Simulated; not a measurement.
# InGa3Se2: one candidate of a structure search

Aim: relax a trial structure of InGa3Se2 and see where it ends.

Method: DFT PBE, scalar-relativistic, plane waves, PAW.

1 further run of the same task is left out (it didn't finish).

**1. The system as given**

It takes space group I4/mmm (No. 139, tetragonal). The conventional cell has a = 5.832 Å, b = 5.832 Å, c = 9.340 Å, α = 90.00°, β = 90.00°, γ = 90.00°. In (site symmetry 4/mmm) has 2 Ga at 2.48 Å and 4 Se at 2.92 Å as nearest neighbours. Ga (site symmetry 4mm) has 1 Ga at 2.19 Å and 1 In at 2.48 Å as nearest neighbours. Ga (site symmetry 4/mmm) is surrounded by 2 Ga at 2.19 Å and 4 Se at 2.92 Å. Se (site symmetry mmm) has 2 In at 2.92 Å and 2 Ga at 2.92 Å as nearest neighbours.

As a file:

```cif
data_structure
_symmetry_space_group_name_H-M 'P 1'
_symmetry_Int_Tables_number 1
_cell_length_a 6.2305
_cell_length_b 6.2305
_cell_length_c 6.2305
_cell_angle_alpha 124.184
_cell_angle_beta 124.184
_cell_angle_gamma 82.894
_cell_volume 158.87
loop_
_atom_site_label
_atom_site_type_symbol
_atom_site_fract_x
_atom_site_fract_y
_atom_site_fract_z
_atom_site_occupancy
In1 In 0.00000 0.00000 0.00000 1
Ga1 Ga 0.26525 0.26525 0.00000 1
Ga2 Ga 0.73475 0.73475 0.00000 1
Ga3 Ga 0.50000 0.50000 0.00000 1
Se1 Se 0.50000 0.00000 0.50000 1
Se2 Se 0.00000 0.50000 0.50000 1
```

Recipe of the guess: random cell by space group and Wyckoff sites (I4/mmm, No. 139). Its size is a rough estimate.

**2. The guess as it stands, on a coarse mesh**

input.yaml reads:

```yaml
crystal:
  lattice:
    - [-2.91622091, 2.91622091, 4.67018958]
    - [2.91622091, -2.91622091, 4.67018958]
    - [2.91622091, 2.91622091, -4.67018958]
  atoms:
    - { symbol: In, position: [0.0, 0.0, 0.0] }
    - { symbol: Ga, position: [0.26524747, 0.26524747, 0.0] }
    - { symbol: Ga, position: [0.73475253, 0.73475253, 0.0] }
    - { symbol: Ga, position: [0.5, 0.5, 0.0] }
    - { symbol: Se, position: [0.5, 0.0, 0.5] }
    - { symbol: Se, position: [0.0, 0.5, 0.5] }
basis:
  ecutwfc: 420
kpoints:
  mp_grid: { grid: [4, 4, 4] }
hamiltonian:
  xc: pbe
scf:
  occupations: { method: gaussian, width: 0.1 }
  lower_state_search: "off"
output:
  forces: true
  stress: true
  eigenvalues: true
```

Command:

```bash
$ dft run input.yaml --threads 1 --pin off --max-ram 2560MiB --backend cpu --events-out ev --progress --plain --runs-dir out
```

Log, cut to the lines that bear on the results:

```text
[...]
SCF converged after 8 iterations
Free energy (F): -27883.727706 eV
[...]
E sigma→0 (E₀):  -27883.725115 eV
Entropy (-TS):   -0.005181 eV (-0.864 meV/atom)
Fermi energy:    6.933088 eV
[...]
--- Forces (eV/Å), atoms counted from 1 ---
  atom   1  In    -0.00000000     0.00000000    -0.00000000
  atom   2  Ga    -0.00000000     0.00000000    -1.34016532
  atom   3  Ga     0.00000000     0.00000000     1.34016532
  atom   4  Ga     0.00000000     0.00000000    -0.00000000
  atom   5  Se     0.00000000     0.00000000     0.00000000
  atom   6  Se    -0.00000000     0.00000000     0.00000000
[...]
--- Stress (GPa, compression-positive) ---
       -1.399281       0.000000      -0.000000
        0.000000      -1.399281       0.000000
       -0.000000       0.000000      16.839577
  P = ⅓ Tr σ = 4.6803 GPa (46.803 kbar)
--- Band table (eV; the first three rows and the last of 13) ---
[...]
```

Wall time 5.3 s (1 thread of Intel Xeon Platinum 8488C (Sapphire Rapids), shared host); peak memory 0.54 GiB.

Read-out: pressure 4.7 GPa, largest force 1.34 eV/Å, gap on this mesh none (metal). A guess like this is first relaxed loosely on the coarse mesh.

[end of part 1 of 3]
